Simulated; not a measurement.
**FrI (zincblende): response to moved atoms and strain**

How does FrI (zincblende) push back when it is distorted? Each run changes the relaxed cell in one way. The cell was built by placing the elements on the sites of a structure type; the runs don't test whether it is the stable form.

Program: an electronic-structure code. Level of theory: DFT PBEsol, scalar-relativistic, plane waves, PAW. These are calculated values, not measurements.

## 1. The structure to begin with

Symmetry: F-43m, No. 216, cubic system. Conventional cell: a = 8.703 Å, b = 8.703 Å, c = 8.703 Å, α = 90.00°, β = 90.00°, γ = 90.00°. Fr (site symmetry -43m) is surrounded by 4 I at 3.77 Å. I (site symmetry -43m) has 4 Fr at 3.77 Å as nearest neighbours.

Coordinates:

```
CELL_PARAMETERS angstrom
0.00000 4.35171 4.35171
4.35171 0.00000 4.35171
4.35171 4.35171 0.00000
ATOMIC_POSITIONS crystal
Fr 0.00000 0.00000 0.00000
I 0.25000 0.25000 0.25000
```

An earlier run at PBEsol left this cell at 82.410 Å³/atom and 0.01 GPa (6×6×6 mesh).

The changes: atom 2 (I) moved 0.08 Å along y; strain e6 = +0.03, atoms carried along.

## 2. Atom 2 (I) moved 0.08 Å along y

File input.yaml:

```yaml
crystal:
  lattice:
    - [0.0, 4.3517127632, 4.3517127632]
    - [4.3517127632, 0.0, 4.3517127632]
    - [4.3517127632, 4.3517127632, 0.0]
  atoms:
    - { symbol: Fr, position: [0.0, 0.0, 0.0] }
    - { symbol: I, position: [0.2591917831, 0.2408082169, 0.2591917831] }
basis:
  ecutwfc: 600
  ecutrho_ratio: 5
kpoints:
  mp_grid: { grid: [6, 6, 6] }
hamiltonian:
  xc: pbesol
scf:
  occupations: { method: gaussian, width: 0.05 }
output:
  forces: true
  stress: true
  eigenvalues: true
  write_density: true
  write_potential: true
  elf: true
  volumetric_format: npy
```

Command:

```bash
> dft run input.yaml --threads 4 --pin off --max-ram 4096MiB --backend cpu --events-out ev --progress --plain --runs-dir out
```

Output, cut to the lines that bear on the results:

```text
Warning: RAYON_NUM_THREADS=4 ignored (pool sized by the plan → 4); use --threads N
[...]
Pseudopotentials: kind: paw
Pseudopotential: Fr, paw, valence charge 19, recommended cutoff 480 eV (normal), Fr.paw
Pseudopotential: I, paw, valence charge 17, recommended cutoff 420 eV (normal), I.paw
Functional definition: PBEsol
[...]
Crystal: 2 atoms, lattice volume = 164.820 Å³
Basis set: ecut = 600 eV, 5577 PW (Γ), exchange–correlation on 120×120×120 points (8 copies of the dense FFT grid, shifted against one another)
Bands: 22, of which v1, the nominal top of the filled ones, is band 18 counted from 1 (17 counted from 0)
Symmetry: 4 space group operations
Space group: Imm2 (ITA 44), of the structure as read, at distance tolerance 5.5e-5 Å
k-points: 46 of 216 (time reversal used)
[...]
SCF iter   1: F=—  HF=-21983.810138 eV  |F-HF|=—  |Δ(HF+E_count)|=         —  Δρ=4.93e-2  dr2=1.02e1  ethr=3.10e-3  ⟨swp⟩=8.0  Hψ=5618  notcnv=0
[...]
SCF iter   8: F=-21979.753979 eV  HF=-21979.753979 eV  |F-HF|=8.80e-8  |Δ(HF+E_count)|=   3.31e-6  Δρ=6.77e-6  dr2=8.31e-8  ethr=2.78e-10  ⟨swp⟩=14.8  Hψ=10133  notcnv=0
[...]
WARN: The input density's exchange-correlation potential varies sharply where the density is thin. Do not read a vacuum level from v_tot or v_xc, or from such a field of the output density. On a cell that repeats whose density bears no net charge and no dipole along the vacuum's axis use [...]
SCF converged after 8 iterations
Free energy (F): -21979.753979 eV
[...]
E sigma→0 (E₀):  -21979.753979 eV
Fermi energy:    2.390224 eV
[...]
--- Forces (eV/Å), atoms counted from 1 ---
  atom   1  Fr     0.00000000     0.08335213     0.00000000
  atom   2  I     -0.00000000    -0.08329439     0.00000000
[...]
--- Stress (GPa, compression-positive) ---
        0.021354       0.000000      -0.160585
        0.000000       0.009258       0.000000
       -0.160585       0.000000       0.021354
  P = ⅓ Tr σ = 0.0173 GPa (0.173 kbar)
--- Band table (eV; the first three rows and the last of 46) ---
  k-point 0: bands = ["-50.3234", "-50.3225", "-50.3217", "-50.3191", "-50.3189", "-41.7750", "-41.7748", "-41.7744", "-41.7736", "-41.7735", "-21.3879", "-9.4891", "-5.1904", "-5.1807", "-5.1744", "0.4017", "0.4036", "0.4056", "4.1521", "7.0681", "7.0736", "7.9556"]
[...]
```

Wall time 9.9 s (4 threads of Intel Xeon Platinum 8488C (Sapphire Rapids), shared host); peak memory 0.93 GiB.

Read off: volume 82.410 Å³/atom, pressure 0.02 GPa, gap on the mesh 3.52 eV.

Forces on the atoms, as numbers:

```csv
atom,x (eV/Å),y (eV/Å),z (eV/Å)
Fr1,0.000,0.083,0.000
I2,0.000,-0.083,0.000
```

The maps below are laid out on this run's own conventional cell (a, b, c = 6.154, 6.154, 8.703 Å).

Density in a lattice plane of the grid's cell (edges 6.15 and 8.70 Å, at 0.000 of the third edge), which holds Fr and I.

Values in e/Å³, 12 rows by 8 columns:
```
 2.91  0.73  0.10  0.14  0.25  0.14  0.10  0.73
 0.18  0.09  0.12  0.69  3.41  0.69  0.12  0.09
 0.01  0.02  0.14  1.30 18.73  1.30  0.14  0.02
 0.00  0.01  0.08  0.51  1.42  0.51  0.08  0.01
 0.00  0.00  0.02  0.09  0.15  0.09  0.02  0.00
 0.00  0.00  0.00  0.01  0.03  0.01  0.00  0.00
 0.00  0.00  0.00  0.00  0.00  0.00  0.00  0.00
 0.00  0.00  0.00  0.00  0.00  0.00  0.00  0.00
 0.01  0.01  0.00  0.00  0.00  0.00  0.00  0.01
 0.18  0.08  0.01  0.00  0.00  0.00  0.01  0.08
 2.91  0.75  0.07  0.01  0.00  0.01  0.07  0.75
35.62  1.98  0.13  0.02  0.03  0.02  0.13  1.98
```
Columns run along the first of these edges and rows up along the second, over one cell in 8 and 12 even steps from the bottom left corner. Atoms in the plane (fractional): Fr at (0.00, 0.00), I at (0.50, 0.76).

ELF in the same plane.

Ten even steps from ' ' (0.00) to '@' (0.78):
```
..==%%%%::..==%%@@%%==..::%%%%==
%%@@%%==..==@@@@@@@@@@==..==%%@@
@@%%==..--@@@@%%##%%@@@@--..==%%
==::  ..##@@%%==::==%%@@##..  ::
      ==@@@@##::%%::##@@@@==    
    ..**@@@@%%**==**%%@@@@**..  
    ..++%%@@@@%%%%%%@@@@%%++..  
      --**%%@@@@@@@@@@%%**--    
      ..--++**##%%##**++--..    
          ..::------::..        
                                
                                
                                
                                
                                
==--::..                  ..::--
@@@@%%**::              ::**%%@@
%%@@@@@@**..          ..**@@@@@@
..==%%@@##..    ..    ..##@@%%==
    ##@@++    --++--    ++@@##  
```
Columns run along the first of these edges and rows up along the second, over one cell in 16 and 20 even steps from the bottom left corner. Atoms in the plane (fractional): Fr at (0.00, 0.00), I at (0.50, 0.76).

Both are smooth fields of the valence electrons: close to the nuclei they are not physical.

The highest ELF values outside the cores: 0.79 beside I, off the lines to its neighbours, 1.3 Å from I; 0.77 beside Fr, off the lines to its neighbours, 1.2 Å from Fr.

## 3. Strain e6 = +0.03, atoms carried along

File input.yaml:

```yaml
crystal:
  lattice:
    - [0.0652756914, 4.3517127632, 4.3517127632]
    - [4.3517127632, 0.0652756914, 4.3517127632]
    - [4.4169884546, 4.4169884546, 0.0]
  atoms:
    - { symbol: Fr, position: [0.0, 0.0, 0.0] }
    - { symbol: I, position: [0.25, 0.25, 0.25] }
basis:
  ecutwfc: 600
  ecutrho_ratio: 5
kpoints:
  mp_grid: { grid: [6, 6, 6] }
hamiltonian:
  xc: pbesol
scf:
  occupations: { method: gaussian, width: 0.05 }
output:
  forces: true
  stress: true
  eigenvalues: true
```

Command:

```bash
> dft run input.yaml --threads 4 --pin off --max-ram 4096MiB --backend cpu --events-out ev --progress --plain --runs-dir out
```

Output, cut to the lines that bear on the results:

```text
Warning: RAYON_NUM_THREADS=4 ignored (pool sized by the plan → 4); use --threads N
[...]
Pseudopotentials: kind: paw
Pseudopotential: Fr, paw, valence charge 19, recommended cutoff 480 eV (normal), Fr.paw
Pseudopotential: I, paw, valence charge 17, recommended cutoff 420 eV (normal), I.paw
Functional definition: PBEsol
[...]
Crystal: 2 atoms, lattice volume = 164.783 Å³
Basis set: ecut = 600 eV, 5525 PW (Γ), exchange–correlation on 120×120×120 points (8 copies of the dense FFT grid, shifted against one another)
Bands: 22, of which v1, the nominal top of the filled ones, is band 18 counted from 1 (17 counted from 0)
Symmetry: 4 space group operations
Space group: Imm2 (ITA 44), of the structure as read, at distance tolerance 5.5e-5 Å
k-points: 46 of 216 (time reversal used)
[...]
SCF iter   1: F=—  HF=-21983.813042 eV  |F-HF|=—  |Δ(HF+E_count)|=         —  Δρ=4.93e-2  dr2=1.02e1  ethr=3.10e-3  ⟨swp⟩=8.0  Hψ=5594  notcnv=0
[...]
SCF iter   9: F=-21979.755042 eV  HF=-21979.755042 eV  |F-HF|=2.56e-8  |Δ(HF+E_count)|=   1.98e-7  Δρ=1.92e-6  dr2=8.08e-9  ethr=2.78e-10  ⟨swp⟩=6.7  Hψ=4207  notcnv=0
[...]
SCF converged after 9 iterations
Free energy (F): -21979.755042 eV
[...]
E sigma→0 (E₀):  -21979.755042 eV
Fermi energy:    2.391710 eV
[...]
--- Forces (eV/Å), atoms counted from 1 ---
  atom   1  Fr     0.00000000     0.00000000     0.06191153
  atom   2  I     -0.00000000    -0.00000000    -0.06201842
[...]
--- Stress (GPa, compression-positive) ---
        0.013156      -0.147630       0.000000
       -0.147630       0.013156       0.000000
        0.000000       0.000000       0.016107
  P = ⅓ Tr σ = 0.0141 GPa (0.141 kbar)
--- Band table (eV; the first three rows and the last of 46) ---
  k-point 0: bands = ["-50.3208", "-50.3204", "-50.3200", "-50.3189", "-50.3185", "-41.7741", "-41.7740", "-41.7736", "-41.7727", "-41.7726", "-21.3864", "-9.4881", "-5.1847", "-5.1794", "-5.1752", "0.3924", "0.4032", "0.4159", "4.1538", "7.0687", "7.0743", "8.0193"]
[...]
```

Wall time 10 s (4 threads of Intel Xeon Platinum 8488C (Sapphire Rapids), shared host); peak memory 0.92 GiB.

This gives: volume 82.392 Å³/atom, pressure 0.01 GPa, gap on the mesh 3.52 eV.

Forces on the atoms, as numbers:

```csv
atom,x (eV/Å),y (eV/Å),z (eV/Å)
Fr1,0.000,0.000,0.062
I2,0.000,0.000,-0.062
```

## 4. Results

| change | change of free energy (meV/atom) | largest force (eV/Å) | largest change of stress (GPa) |
| --- | --- | --- | --- |
| atom 2 (I) moved 0.08 Å along y | 1.67 | 0.083 | 0.16 |
| strain e6 = +0.03, atoms carried along | 1.14 | 0.062 | 0.15 |

Moving atom 2 by 0.08 Å meets a restoring force of 0.083 eV/Å along the move, a force constant of about 1.0 eV/Å². The strain e6 = +0.03 changes that stress component by -0.15 GPa (compression positive), a ratio of 5 GPa; that is a secant over a finite strain with the atoms carried along, not the elastic constant. No change lowers the energy by more than 0.5 meV/atom; other distortions weren't tried. Spin–orbit coupling is left out, though the cell holds Fr; in elements this heavy it can shift levels and gaps by tenths of an eV.

These are semilocal Kohn-Sham gaps, which aren't the measured quantity. Such gaps usually fall short of the measured ones; spin-orbit coupling, left out here, narrows gaps with I, so the two errors partly cancel.
